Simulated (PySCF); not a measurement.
# C2H8AlAs: core binding energies at several levels of theory


Computed with PySCF 2.14.0, with density-fitted response routines of our own, on a single molecule in the gas phase. Atoms are numbered from 0 throughout.

### Step 1. The starting structure

12 atoms, charge 0, multiplicity 1; geometry from: GFN2-xTB. The atoms were then displaced at random by about 0.01 Å, so the start is not that level's minimum.

Bonds of the start (Å): C0–C1 1.35, C1–Al2 2.00, Al2–As3 2.60, C0–H4 1.06, C0–H5 1.12, C1–H6 1.10, Al2–H7 1.57, Al2–H8 1.58, As3–H9 1.52, As3–H10 1.52, As3–H11 1.50.

### Step 2. Geometry optimisation at PBE0-D3(BJ)/def2-SVP

What the job is given:

```
{"job": {"xc": "PBE0", "basis": "def2-SVP", "d3": "d3bj", "grid": 1, "shake": 0.01, "kind": "geom"}, "charge": 0, "multiplicity": 1}
C      1.802290    -0.828880    -0.299240
C      1.497430    -0.226710     0.866000
Al     0.211870     1.280750     0.580970
As    -1.689580    -0.114520    -0.510770
H      2.480950    -1.623180    -0.452860
H      1.300730    -0.433930    -1.217790
H      2.036050    -0.614340     1.742270
H      0.464420     2.218430    -0.653510
H     -0.749610     1.821140     1.716150
H     -2.482210    -1.169210    -1.265690
H     -3.000700     0.585160    -0.171720
H     -1.831940    -0.922980     0.745430
```

The run is started by

```console
$ OMP_NUM_THREADS=1 python probes_run.py task.json out
```

This one command runs all jobs of the session in turn.

Output:

```text
step   0  E = -2558.35936327  max force = 0.034402
step   1  E = -2558.36846490  max force = 0.022244
step   2  E = -2558.37410157  max force = 0.013039
step   3  E = -2558.37823694  max force = 0.009087
step   4  E = -2558.37957854  max force = 0.006181
step   5  E = -2558.38045818  max force = 0.003152
step   6  E = -2558.38170334  max force = 0.004809
step   7  E = -2558.38204430  max force = 0.004062
step   8  E = -2558.38240494  max force = 0.002862
step   9  E = -2558.38262911  max force = 0.003184
step  10  E = -2558.38278249  max force = 0.001916
step  11  E = -2558.38284464  max force = 0.001042
step  12  E = -2558.38289528  max force = 0.001065
step  13  E = -2558.38292638  max force = 0.001253
step  14  E = -2558.38294969  max force = 0.000682
step  15  E = -2558.38295980  max force = 0.000417
optimisation converged
```

Run time: 1.7 min. Hardware: 1 thread of Arm Neoverse V1, shared host; peak memory 0.49 GiB.

The steps of the relaxation:

| step | energy from step 0 (eV) | largest force component (eV/Å) |
| --- | --- | --- |
| 0 | 0.0000 | 1.7690 |
| 1 | -0.2477 | 1.1438 |
| 2 | -0.4010 | 0.6705 |
| 3 | -0.5136 | 0.4673 |
| 4 | -0.5501 | 0.3178 |
| 5 | -0.5740 | 0.1621 |
| 6 | -0.6079 | 0.2473 |
| 7 | -0.6172 | 0.2089 |
| 8 | -0.6270 | 0.1472 |
| 9 | -0.6331 | 0.1637 |
| 10 | -0.6373 | 0.0985 |
| 11 | -0.6390 | 0.0536 |
| 12 | -0.6403 | 0.0548 |
| 13 | -0.6412 | 0.0644 |
| 14 | -0.6418 | 0.0351 |
| 15 | -0.6421 | 0.0214 |

Distances of close pairs at the start and the end, largest changes first:

| bond | before (Å) | after (Å) | change (Å) |
| --- | --- | --- | --- |
| C0–H4 | 1.056 | 1.099 | +0.043 |
| Al2–As3 | 2.599 | 2.640 | +0.042 |
| Al2–H7 | 1.571 | 1.601 | +0.031 |
| C1–Al2 | 2.002 | 1.972 | -0.030 |
| C0–H5 | 1.119 | 1.098 | -0.020 |
| Al2–H8 | 1.583 | 1.599 | +0.017 |
| As3–H11 | 1.501 | 1.511 | +0.011 |
| As3–H10 | 1.524 | 1.514 | -0.010 |

The next job starts from the end point, and lists it.

| at the end point | value |
| --- | --- |
| point group (found at 0.08 Å tolerance) | C1 |
| rotational constants (GHz, main isotopes) | 5.436, 1.551, 1.304 |
| dipole moment (D) | 3.72 |

### Step 3. X-ray photoelectron lines: SCAN, X2C

What the job is given:

```
{"job": {"kind": "xps"}, "charge": 0, "multiplicity": 1}
C      1.939820    -0.842584    -0.458464
C      1.344644    -0.293534     0.613008
Al     0.263235     1.350494     0.487844
As    -1.950516    -0.023089     0.058433
H      2.542515    -1.759936    -0.406848
H      1.862312    -0.391498    -1.456948
H      1.492154    -0.822386     1.567424
H      0.299656     2.123175    -0.914320
H     -0.183619     2.113910     1.820385
H     -1.917430    -0.918561    -1.157623
H     -3.347060     0.526510    -0.140953
H     -2.306034    -1.090767     1.067224
```

Level: delta-SCF UKS SCAN, pcX-2 on the ionised atom, pcseg-1 elsewhere, spin-free X2C.

Output:

```text
ground state, core basis on atom 0 (C), 144 functions
  cycle   1  E = -2579.12182387  |g| = 4.39e-01
  cycle   2  E = -2579.05473967  |g| = 6.30e-01
  cycle   3  E = -2579.17887276  |g| = 8.01e-02
  cycle   4  E = -2579.18004445  |g| = 6.23e-02
  cycle   5  E = -2579.18105784  |g| = 1.20e-02
  cycle   6  E = -2579.18111126  |g| = 2.96e-03
  cycle   7  E = -2579.18111321  |g| = 6.35e-04
  cycle   8  E = -2579.18111081  |g| = 1.64e-04
  E(ground) = -2579.11710812 Eh
hole in C 1s of atom 0
  cycle   1  E = -2567.94027035  |g| = 1.50e+00
  cycle   2  E = -2566.05958827  |g| = 2.07e+00
  cycle   3  E = -2568.28399600  |g| = 5.82e-01
  cycle   4  E = -2568.45422396  |g| = 3.73e-01
  cycle   5  E = -2568.51039600  |g| = 1.74e-01
  cycle   6  E = -2568.52555229  |g| = 2.29e-02
  cycle   7  E = -2568.52596777  |g| = 9.07e-03
  cycle   8  E = -2568.52605639  |g| = 4.01e-03
  cycle   9  E = -2568.52607367  |g| = 2.34e-03
  cycle  10  E = -2568.52608383  |g| = 1.05e-03
  cycle  11  E = -2568.52608685  |g| = 4.26e-04
  E(ion) = -2568.46137810 Eh   <S^2> = 0.7949   hole on atom = 1.000   binding energy = 289.957 eV
ground state, core basis on atom 1 (C), 144 functions
  cycle   1  E = -2579.18180291  |g| = 6.26e-02
  cycle   2  E = -2579.18087747  |g| = 6.52e-02
  cycle   3  E = -2579.18159810  |g| = 3.96e-02
  cycle   4  E = -2579.18204398  |g| = 3.52e-03
  cycle   5  E = -2579.18205002  |g| = 6.76e-04
  cycle   6  E = -2579.18204922  |g| = 1.85e-04
  E(ground) = -2579.11818957 Eh
hole in C 1s of atom 1
  cycle   1  E = -2567.96404303  |g| = 1.51e+00
  cycle   2  E = -2565.94025637  |g| = 2.08e+00
  cycle   3  E = -2568.25883855  |g| = 6.44e-01
  cycle   4  E = -2568.46746895  |g| = 4.12e-01
  cycle   5  E = -2568.53533597  |g| = 1.87e-01
  cycle   6  E = -2568.55238037  |g| = 2.06e-02
  cycle   7  E = -2568.55272985  |g| = 9.79e-03
  cycle   8  E = -2568.55285029  |g| = 4.72e-03
  cycle   9  E = -2568.55290857  |g| = 3.54e-03
  cycle  10  E = -2568.55294389  |g| = 2.60e-03
  cycle  11  E = -2568.55297142  |g| = 1.44e-03
  cycle  12  E = -2568.55298162  |g| = 8.40e-04
  cycle  13  E = -2568.55298463  |g| = 4.40e-04
  E(ion) = -2568.48848936 Eh   <S^2> = 0.8229   hole on atom = 1.000   binding energy = 289.249 eV
ground state, core basis on atom 2 (Al), 155 functions
  cycle   1  E = -2579.24972058  |g| = 2.41e-01
  cycle   2  E = -2579.24947104  |g| = 5.26e-02
  cycle   3  E = -2579.24815934  |g| = 8.00e-02
  cycle   4  E = -2579.24991203  |g| = 1.73e-02
  cycle   5  E = -2579.24998199  |g| = 1.04e-03
  cycle   6  E = -2579.24998251  |g| = 2.67e-04
  E(ground) = -2579.14932906 Eh
hole in Al 1s of atom 2
  cycle   1  E = -2520.69899070  |g| = 3.97e+00
  cycle   2  E = -2520.86896558  |g| = 1.99e+00
  cycle   3  E = -2521.39196711  |g| = 6.76e-01
  cycle   4  E = -2521.59109655  |g| = 4.34e-01
  cycle   5  E = -2521.69790301  |g| = 1.59e-01
  cycle   6  E = -2521.71312488  |g| = 3.26e-02
  cycle   7  E = -2521.71359826  |g| = 1.64e-02
  cycle   8  E = -2521.71376603  |g| = 4.74e-03
  cycle   9  E = -2521.71378164  |g| = 1.14e-03
  cycle  10  E = -2521.71378378  |g| = 2.66e-04
  E(ion) = -2521.61682154 Eh   <S^2> = 0.7521   hole on atom = 1.000   binding energy = 1565.539 eV
hole in Al 2p of atom 2
  cycle   1  E = -2576.03504236  |g| = 1.07e+00
  cycle   2  E = -2575.93317330  |g| = 9.61e-01
  cycle   3  E = -2576.25561382  |g| = 3.18e-01
  cycle   4  E = -2576.31047754  |g| = 1.58e-01
  cycle   5  E = -2576.32222348  |g| = 6.28e-02
  cycle   6  E = -2576.32460495  |g| = 1.76e-02
  cycle   7  E = -2576.32477078  |g| = 6.65e-03
  cycle   8  E = -2576.32480111  |g| = 1.22e-03
  cycle   9  E = -2576.32480299  |g| = 4.32e-04
  E(ion) = -2576.23145315 Eh   <S^2> = 0.7522   hole on atom = 1.003   binding energy = 79.399 eV
  2p3/2 = 78.986 eV   2p1/2 = 79.517 eV
```

Run time: 29 s. Hardware: 1 thread of Arm Neoverse V1, shared host; peak memory 0.54 GiB.

Binding energies by hole, beside the orbital energy of the ground state; the difference holds orbital relaxation and, for a density functional, its self-interaction error:

| hole | stands for | environment | ΔSCF (eV; 2p as the shell's mean) | −ε (eV) | ⟨S²⟩ |
| --- | --- | --- | --- | --- | --- |
| C1s on C0 | C0 | terminal =CH2 carbon | 289.96 | 273.5 | 0.795 |
| C1s on C1 | C1 | alkene CH | 289.25 | 272.9 | 0.823 |
| Al1s on Al2 | Al2 | aluminium bonded to C, As, 2 H | 1565.54 | 1517.2 | 0.752 |
| Al2p on Al2 | Al2 | aluminium bonded to C, As, 2 H | 79.16 | 69.7 | 0.752 |

With the spin-orbit splitting: Al2 2p3/2 78.99, 2p1/2 79.52 eV. The table gives each 2p level as the mean over the whole 2p shell (two parts 2p3/2, one part 2p1/2), which differs a little from the single hole in the log.

### Step 4. X-ray photoelectron lines: B3LYP, X2C

Settings changed since step 3:

```diff
@@ -1,2 +1,2 @@
-{"job": {"kind": "xps"}, "charge": 0, "multiplicity": 1}
+{"job": {"kind": "xps", "xc": "B3LYP"}, "charge": 0, "multiplicity": 1}
 C      1.939820    -0.842584    -0.458464
```

Method: delta-SCF UKS B3LYP, pcX-2 on the ionised atom, pcseg-1 elsewhere, spin-free X2C.

Output:

```text
ground state, core basis on atom 0 (C), 144 functions
  cycle   1  E = -2579.00835594  |g| = 3.72e-01
  cycle   2  E = -2578.98377972  |g| = 4.78e-01
  cycle   3  E = -2579.05097286  |g| = 5.81e-02
  cycle   4  E = -2579.05160187  |g| = 4.05e-02
  cycle   5  E = -2579.05201738  |g| = 6.75e-03
  cycle   6  E = -2579.05202824  |g| = 1.39e-03
  cycle   7  E = -2579.05203204  |g| = 1.57e-04
  E(ground) = -2579.05503704 Eh
hole in C 1s of atom 0
  cycle   1  E = -2567.81510050  |g| = 1.51e+00
  cycle   2  E = -2566.51914754  |g| = 2.01e+00
  cycle   3  E = -2568.28112731  |g| = 4.04e-01
  cycle   4  E = -2568.35880724  |g| = 2.45e-01
  cycle   5  E = -2568.38677375  |g| = 9.95e-02
  cycle   6  E = -2568.39154935  |g| = 1.11e-02
  cycle   7  E = -2568.39165873  |g| = 4.40e-03
  cycle   8  E = -2568.39168697  |g| = 1.86e-03
  cycle   9  E = -2568.39169752  |g| = 1.06e-03
  cycle  10  E = -2568.39170029  |g| = 3.38e-04
  E(ion) = -2568.39470838 Eh   <S^2> = 0.7716   hole on atom = 1.000   binding energy = 290.082 eV
ground state, core basis on atom 1 (C), 144 functions
  cycle   1  E = -2579.05256669  |g| = 4.27e-02
  cycle   2  E = -2579.05243578  |g| = 2.72e-02
  cycle   3  E = -2579.05246209  |g| = 2.52e-02
  cycle   4  E = -2579.05262776  |g| = 2.89e-03
  cycle   5  E = -2579.05263046  |g| = 1.84e-04
  E(ground) = -2579.05578784 Eh
hole in C 1s of atom 1
  cycle   1  E = -2567.83897980  |g| = 1.51e+00
  cycle   2  E = -2567.12931039  |g| = 1.86e+00
  cycle   3  E = -2568.33711260  |g| = 4.20e-01
  cycle   4  E = -2568.39160240  |g| = 2.26e-01
  cycle   5  E = -2568.41834578  |g| = 2.90e-02
  cycle   6  E = -2568.41883444  |g| = 5.22e-03
  cycle   7  E = -2568.41889244  |g| = 3.01e-03
  cycle   8  E = -2568.41892086  |g| = 1.78e-03
  cycle   9  E = -2568.41893558  |g| = 7.13e-04
  cycle  10  E = -2568.41893496  |g| = 2.09e-04
  E(ion) = -2568.42197944 Eh   <S^2> = 0.7778   hole on atom = 1.000   binding energy = 289.361 eV
ground state, core basis on atom 2 (Al), 155 functions
  cycle   1  E = -2579.09361813  |g| = 1.37e-01
  cycle   2  E = -2579.09368580  |g| = 2.90e-02
  cycle   3  E = -2579.09370414  |g| = 1.83e-02
  cycle   4  E = -2579.09374262  |g| = 8.03e-03
  cycle   5  E = -2579.09376055  |g| = 7.89e-04
  cycle   6  E = -2579.09375915  |g| = 1.21e-04
  E(ground) = -2579.09664670 Eh
hole in Al 1s of atom 2
  cycle   1  E = -2520.56932669  |g| = 4.02e+00
  cycle   2  E = -2520.87555773  |g| = 1.93e+00
  cycle   3  E = -2521.41518216  |g| = 5.36e-01
  cycle   4  E = -2521.53362063  |g| = 3.24e-01
  cycle   5  E = -2521.59338401  |g| = 1.01e-01
  cycle   6  E = -2521.59890438  |g| = 1.75e-02
  cycle   7  E = -2521.59903800  |g| = 8.14e-03
  cycle   8  E = -2521.59908215  |g| = 7.78e-04
  cycle   9  E = -2521.59908147  |g| = 1.52e-04
  E(ion) = -2521.60197272 Eh   <S^2> = 0.7518   hole on atom = 1.000   binding energy = 1564.510 eV
hole in Al 2p of atom 2
  cycle   1  E = -2575.88532724  |g| = 1.08e+00
  cycle   2  E = -2575.87778733  |g| = 8.77e-01
  cycle   3  E = -2576.14188486  |g| = 2.17e-01
  cycle   4  E = -2576.16564789  |g| = 1.14e-01
  cycle   5  E = -2576.17202887  |g| = 3.58e-02
  cycle   6  E = -2576.17277913  |g| = 7.72e-03
  cycle   7  E = -2576.17281779  |g| = 1.03e-03
  cycle   8  E = -2576.17281807  |g| = 2.84e-04
  E(ion) = -2576.17570148 Eh   <S^2> = 0.7521   hole on atom = 1.003   binding energy = 79.483 eV
  2p3/2 = 79.214 eV   2p1/2 = 79.660 eV
```

Run time: 43 s. Hardware: 1 thread of Arm Neoverse V1, shared host; peak memory 0.59 GiB.

The holes in one table. −ε is the ground-state orbital energy:

| hole | stands for | environment | ΔSCF (eV; 2p as the shell's mean) | −ε (eV) | ⟨S²⟩ |
| --- | --- | --- | --- | --- | --- |
| C1s on C0 | C0 | terminal =CH2 carbon | 290.08 | 276.9 | 0.772 |
| C1s on C1 | C1 | alkene CH | 289.36 | 276.2 | 0.778 |
| Al1s on Al2 | Al2 | aluminium bonded to C, As, 2 H | 1564.51 | 1526.3 | 0.752 |
| Al2p on Al2 | Al2 | aluminium bonded to C, As, 2 H | 79.36 | 71.9 | 0.752 |

With the spin-orbit splitting: Al2 2p3/2 79.21, 2p1/2 79.66 eV. The table gives each 2p level as the mean over the whole 2p shell (two parts 2p3/2, one part 2p1/2), which differs a little from the single hole in the log.

### Step 5. Core-electron binding energies: PBE0, X2C

Settings changed since step 4:

```diff
@@ -1,2 +1,2 @@
-{"job": {"kind": "xps", "xc": "B3LYP"}, "charge": 0, "multiplicity": 1}
+{"job": {"kind": "xps", "xc": "PBE0"}, "charge": 0, "multiplicity": 1}
 C      1.939820    -0.842584    -0.458464
```

With the program's defaults for keys left out, this is: delta-SCF UKS PBE0, pcX-2 on the ionised atom, pcseg-1 elsewhere, spin-free X2C.

Output:

```text
ground state, core basis on atom 0 (C), 144 functions
  cycle   1  E = -2578.43937574  |g| = 3.32e-01
  cycle   2  E = -2578.43063202  |g| = 3.87e-01
  cycle   3  E = -2578.47445844  |g| = 5.21e-02
  cycle   4  E = -2578.47496341  |g| = 3.45e-02
  cycle   5  E = -2578.47526307  |g| = 5.14e-03
  cycle   6  E = -2578.47527341  |g| = 1.09e-03
  cycle   7  E = -2578.47527534  |g| = 1.45e-04
  E(ground) = -2578.47787357 Eh
hole in C 1s of atom 0
  cycle   1  E = -2567.25889013  |g| = 1.51e+00
  cycle   2  E = -2566.41638078  |g| = 1.82e+00
  cycle   3  E = -2567.77007870  |g| = 3.25e-01
  cycle   4  E = -2567.82607249  |g| = 1.19e-01
  cycle   5  E = -2567.83341068  |g| = 6.38e-02
  cycle   6  E = -2567.83541349  |g| = 8.95e-03
  cycle   7  E = -2567.83551037  |g| = 4.59e-03
  cycle   8  E = -2567.83555941  |g| = 2.41e-03
  cycle   9  E = -2567.83558432  |g| = 1.23e-03
  cycle  10  E = -2567.83558746  |g| = 3.23e-04
  E(ion) = -2567.83820366 Eh   <S^2> = 0.7821   hole on atom = 1.000   binding energy = 289.520 eV
ground state, core basis on atom 1 (C), 144 functions
  cycle   1  E = -2578.47615319  |g| = 5.88e-02
  cycle   2  E = -2578.47602775  |g| = 2.74e-02
  cycle   3  E = -2578.47595040  |g| = 3.21e-02
  cycle   4  E = -2578.47622456  |g| = 1.02e-03
  cycle   5  E = -2578.47622308  |g| = 1.64e-04
  E(ground) = -2578.47893594 Eh
hole in C 1s of atom 1
  cycle   1  E = -2567.28085888  |g| = 1.51e+00
  cycle   2  E = -2566.71482484  |g| = 1.74e+00
  cycle   3  E = -2567.79256642  |g| = 3.96e-01
  cycle   4  E = -2567.84357102  |g| = 1.85e-01
  cycle   5  E = -2567.86119068  |g| = 2.67e-02
  cycle   6  E = -2567.86163320  |g| = 6.43e-03
  cycle   7  E = -2567.86173411  |g| = 3.92e-03
  cycle   8  E = -2567.86179869  |g| = 2.35e-03
  cycle   9  E = -2567.86182683  |g| = 9.81e-04
  cycle  10  E = -2567.86182881  |g| = 2.87e-04
  E(ion) = -2567.86445017 Eh   <S^2> = 0.7927   hole on atom = 1.000   binding energy = 288.835 eV
ground state, core basis on atom 2 (Al), 155 functions
  cycle   1  E = -2578.51683611  |g| = 1.76e-01
  cycle   2  E = -2578.51686238  |g| = 2.31e-02
  cycle   3  E = -2578.51681088  |g| = 2.37e-02
  cycle   4  E = -2578.51693554  |g| = 6.66e-03
  cycle   5  E = -2578.51694750  |g| = 8.96e-04
  cycle   6  E = -2578.51694572  |g| = 7.66e-05
  E(ground) = -2578.51949251 Eh
hole in Al 1s of atom 2
  cycle   1  E = -2520.02462819  |g| = 4.02e+00
  cycle   2  E = -2520.46090427  |g| = 1.79e+00
  cycle   3  E = -2520.92318984  |g| = 4.59e-01
  cycle   4  E = -2521.00954277  |g| = 2.73e-01
  cycle   5  E = -2521.05184253  |g| = 7.68e-02
  cycle   6  E = -2521.05506265  |g| = 1.23e-02
  cycle   7  E = -2521.05512935  |g| = 5.47e-03
  cycle   8  E = -2521.05514945  |g| = 5.49e-04
  cycle   9  E = -2521.05514924  |g| = 1.38e-04
  E(ion) = -2521.05768807 Eh   <S^2> = 0.7519   hole on atom = 1.000   binding energy = 1563.615 eV
hole in Al 2p of atom 2
  cycle   1  E = -2575.32246719  |g| = 1.08e+00
  cycle   2  E = -2575.36884117  |g| = 8.01e-01
  cycle   3  E = -2575.58590058  |g| = 1.92e-01
  cycle   4  E = -2575.60433799  |g| = 9.71e-02
  cycle   5  E = -2575.60899464  |g| = 2.87e-02
  cycle   6  E = -2575.60948116  |g| = 5.67e-03
  cycle   7  E = -2575.60950074  |g| = 9.32e-04
  cycle   8  E = -2575.60950228  |g| = 2.59e-04
  E(ion) = -2575.61202915 Eh   <S^2> = 0.7527   hole on atom = 1.003   binding energy = 79.116 eV
  2p3/2 = 78.851 eV   2p1/2 = 79.294 eV
```

Wall time 44 s (1 thread of Arm Neoverse V1, shared host); peak memory 0.65 GiB.

The holes in one table. −ε is the ground-state orbital energy:

| hole | stands for | environment | ΔSCF (eV; 2p as the shell's mean) | −ε (eV) | ⟨S²⟩ |
| --- | --- | --- | --- | --- | --- |
| C1s on C0 | C0 | terminal =CH2 carbon | 289.52 | 278.2 | 0.782 |
| C1s on C1 | C1 | alkene CH | 288.83 | 277.7 | 0.793 |
| Al1s on Al2 | Al2 | aluminium bonded to C, As, 2 H | 1563.62 | 1529.7 | 0.752 |
| Al2p on Al2 | Al2 | aluminium bonded to C, As, 2 H | 79.00 | 72.6 | 0.753 |

With the spin-orbit splitting: Al2 2p3/2 78.85, 2p1/2 79.29 eV. The table gives each 2p level as the mean over the whole 2p shell (two parts 2p3/2, one part 2p1/2), which differs a little from the single hole in the log.

### Step 6. X-ray photoelectron lines: PBE, X2C

Settings changed since step 5:

```diff
@@ -1,2 +1,2 @@
-{"job": {"kind": "xps", "xc": "PBE0"}, "charge": 0, "multiplicity": 1}
+{"job": {"kind": "xps", "xc": "PBE"}, "charge": 0, "multiplicity": 1}
 C      1.939820    -0.842584    -0.458464
```

Level: delta-SCF UKS PBE, pcX-2 on the ionised atom, pcseg-1 elsewhere, spin-free X2C.

Output:

```text
ground state, core basis on atom 0 (C), 144 functions
  cycle   1  E = -2578.31577053  |g| = 4.56e-01
  cycle   2  E = -2578.19068638  |g| = 7.78e-01
  cycle   3  E = -2578.37920981  |g| = 9.84e-02
  cycle   4  E = -2578.38111805  |g| = 7.43e-02
  cycle   5  E = -2578.38249358  |g| = 2.15e-02
  cycle   6  E = -2578.38265391  |g| = 3.68e-03
  cycle   7  E = -2578.38265705  |g| = 5.61e-04
  cycle   8  E = -2578.38265764  |g| = 1.84e-04
  E(ground) = -2578.38614689 Eh
hole in C 1s of atom 0
  cycle   1  E = -2567.17902570  |g| = 1.52e+00
  cycle   2  E = -2564.91558163  |g| = 2.28e+00
  cycle   3  E = -2567.47664228  |g| = 6.24e-01
  cycle   4  E = -2567.63023435  |g| = 5.03e-01
  cycle   5  E = -2567.73638474  |g| = 1.90e-01
  cycle   6  E = -2567.75500340  |g| = 3.28e-02
  cycle   7  E = -2567.75580060  |g| = 8.85e-03
  cycle   8  E = -2567.75585592  |g| = 2.41e-03
  cycle   9  E = -2567.75586192  |g| = 7.91e-04
  cycle  10  E = -2567.75586321  |g| = 3.43e-04
  E(ion) = -2567.75936890 Eh   <S^2> = 0.7714   hole on atom = 1.000   binding energy = 289.169 eV
ground state, core basis on atom 1 (C), 144 functions
  cycle   1  E = -2578.38313848  |g| = 7.34e-02
  cycle   2  E = -2578.38250380  |g| = 5.21e-02
  cycle   3  E = -2578.38184351  |g| = 7.11e-02
  cycle   4  E = -2578.38324295  |g| = 5.95e-03
  cycle   5  E = -2578.38325480  |g| = 4.53e-04
  E(ground) = -2578.38691961 Eh
hole in C 1s of atom 1
  cycle   1  E = -2567.19880951  |g| = 1.53e+00
  cycle   2  E = -2564.81447706  |g| = 2.29e+00
  cycle   3  E = -2567.46236603  |g| = 6.66e-01
  cycle   4  E = -2567.64391554  |g| = 5.26e-01
  cycle   5  E = -2567.75814591  |g| = 2.09e-01
  cycle   6  E = -2567.77966141  |g| = 3.02e-02
  cycle   7  E = -2567.78030629  |g| = 8.86e-03
  cycle   8  E = -2567.78037779  |g| = 2.58e-03
  cycle   9  E = -2567.78038361  |g| = 1.14e-03
  cycle  10  E = -2567.78038517  |g| = 6.24e-04
  cycle  11  E = -2567.78038544  |g| = 1.59e-04
  E(ion) = -2567.78391354 Eh   <S^2> = 0.7768   hole on atom = 1.000   binding energy = 288.522 eV
ground state, core basis on atom 2 (Al), 155 functions
  cycle   1  E = -2578.42423824  |g| = 2.26e-01
  cycle   2  E = -2578.42422409  |g| = 3.64e-02
  cycle   3  E = -2578.42392515  |g| = 4.44e-02
  cycle   4  E = -2578.42424779  |g| = 2.23e-02
  cycle   5  E = -2578.42438456  |g| = 2.51e-03
  cycle   6  E = -2578.42438405  |g| = 3.62e-04
  E(ground) = -2578.42780010 Eh
hole in Al 1s of atom 2
  cycle   1  E = -2519.95702240  |g| = 4.04e+00
  cycle   2  E = -2519.80537670  |g| = 2.26e+00
  cycle   3  E = -2520.48906069  |g| = 8.43e-01
  cycle   4  E = -2520.78853315  |g| = 5.64e-01
  cycle   5  E = -2520.96223354  |g| = 2.44e-01
  cycle   6  E = -2520.99619181  |g| = 4.67e-02
  cycle   7  E = -2520.99707499  |g| = 2.69e-02
  cycle   8  E = -2520.99755196  |g| = 3.95e-03
  cycle   9  E = -2520.99756335  |g| = 6.51e-04
  cycle  10  E = -2520.99756296  |g| = 1.70e-04
  E(ion) = -2521.00097166 Eh   <S^2> = 0.7515   hole on atom = 1.000   binding energy = 1562.664 eV
hole in Al 2p of atom 2
  cycle   1  E = -2575.23311751  |g| = 1.08e+00
  cycle   2  E = -2574.97152037  |g| = 1.12e+00
  cycle   3  E = -2575.42661199  |g| = 3.75e-01
  cycle   4  E = -2575.49798051  |g| = 2.12e-01
  cycle   5  E = -2575.51983705  |g| = 8.26e-02
  cycle   6  E = -2575.52382343  |g| = 2.22e-02
  cycle   7  E = -2575.52414795  |g| = 3.17e-03
  cycle   8  E = -2575.52415001  |g| = 1.02e-03
  cycle   9  E = -2575.52415385  |g| = 2.39e-04
  E(ion) = -2575.52754640 Eh   <S^2> = 0.7519   hole on atom = 1.003   binding energy = 78.920 eV
  2p3/2 = 78.629 eV   2p1/2 = 79.088 eV
```

Run time: 16 s. Hardware: 1 thread of Arm Neoverse V1, shared host; peak memory 0.54 GiB.

The holes in one table. −ε is the ground-state orbital energy:

| hole | stands for | environment | ΔSCF (eV; 2p as the shell's mean) | −ε (eV) | ⟨S²⟩ |
| --- | --- | --- | --- | --- | --- |
| C1s on C0 | C0 | terminal =CH2 carbon | 289.17 | 269.0 | 0.771 |
| C1s on C1 | C1 | alkene CH | 288.52 | 268.5 | 0.777 |
| Al1s on Al2 | Al2 | aluminium bonded to C, As, 2 H | 1562.66 | 1508.5 | 0.752 |
| Al2p on Al2 | Al2 | aluminium bonded to C, As, 2 H | 78.78 | 67.8 | 0.752 |

With the spin-orbit splitting: Al2 2p3/2 78.63, 2p1/2 79.09 eV. The table gives each 2p level as the mean over the whole 2p shell (two parts 2p3/2, one part 2p1/2), which differs a little from the single hole in the log.

(Continued in part 2 of 2.)
